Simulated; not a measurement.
# MoSe2: the cost of one run

Method: DFT PBE+D3(BJ), scalar-relativistic, plane waves, PAW.

2 further runs of the same task are left out: 2 set aside as unsound or not needed.

**1. Starting point**

The structure is trigonal, space group P-3m1 (No. 164). Conventional cell: a = 3.234 Å, b = 3.234 Å, c = 32.000 Å, α = 90.00°, β = 90.00°, γ = 120.00°. Mo (site symmetry -3m) is surrounded by 6 Se at 2.55 Å. Se (site symmetry 3m) has 3 Mo at 2.55 Å as nearest neighbours.

As a file:

```
Mo Se
1.0
     3.23400    0.00000    0.00000
    -1.61700    2.80073    0.00000
     0.00000    0.00000   32.00000
Mo Se
1 2
Direct
  0.00000 0.00000 0.50000
  0.33333 0.66667 0.55425
  0.66667 0.33333 0.44575
```

This sheet was relaxed beforehand with the same method; its gap on the mesh is none (metal).

**3. Plan of the scan**

Atoms count from 1 in the order of the input.

The upper layer of a bilayer is slid over the lower one; relaxed at each slide: nothing; the origin of the map has Se6 above Se2; the distance between the facing planes is held at 3.51 Å.

First coordinate, slide of the upper layer along the first cell vector, from Se6 above Se2: 6 values from 0.000 to 0.833, periodic. Second coordinate, slide of the upper layer along the second cell vector, from Se6 above Se2: 6 values from 0.000 to 0.833, periodic.

Nothing else is relaxed. Points are written as (first, second).

The two vectors of the plane (Å): (3.234, 0.000, 0.000); (-1.617, 2.801, 0.000).

(The set-up runs are not shown.)

**4. Grid point (0/6, 0/6) of the map's two axes**

Input file input.yaml:

```yaml
crystal:
  lattice:
    - [3.2339993746, 0.0, 0.0]
    - [-1.6169996873, 2.8007256142, 0.0]
    - [0.0, 0.0, 24.4440466237]
  atoms:
    - { symbol: Mo, position: [0.0, 0.0, 0.2551137196] }
    - { symbol: Se, position: [0.3333333333, 0.6666666667, 0.326133534] }
    - { symbol: Se, position: [0.6666666667, 0.3333333333, 0.1840939051] }
    - { symbol: Mo, position: [1.0, 1.0, 0.5407465945] }
    - { symbol: Se, position: [0.6666666667, 0.3333333333, 0.611766409] }
    - { symbol: Se, position: [0.3333333333, 0.6666666667, 0.46972678] }
basis:
  ecutwfc: 420
kpoints:
  mp_grid: { grid: [12, 12, 1] }
hamiltonian:
  xc: pbe
  pseudopotentials: { kind: paw, paw: { folder: soft_1 } }
  dispersion: d3bj
scf:
  occupations: { method: gaussian, width: 0.1 }
output:
  forces: true
  eigenvalues: true
efield:
  axis: 3
  dipole_correction: true
  ramp_width: 0.04
```

Command:

```bash
dft run input.yaml --threads 2 --pin off --max-ram 6144MiB --backend cpu --events-out ev --progress --plain --runs-dir out
```

What time and memory should one allow on 2 threads of Arm Neoverse V1, shared host?

About 11 s, with a peak of 0.54 GiB.
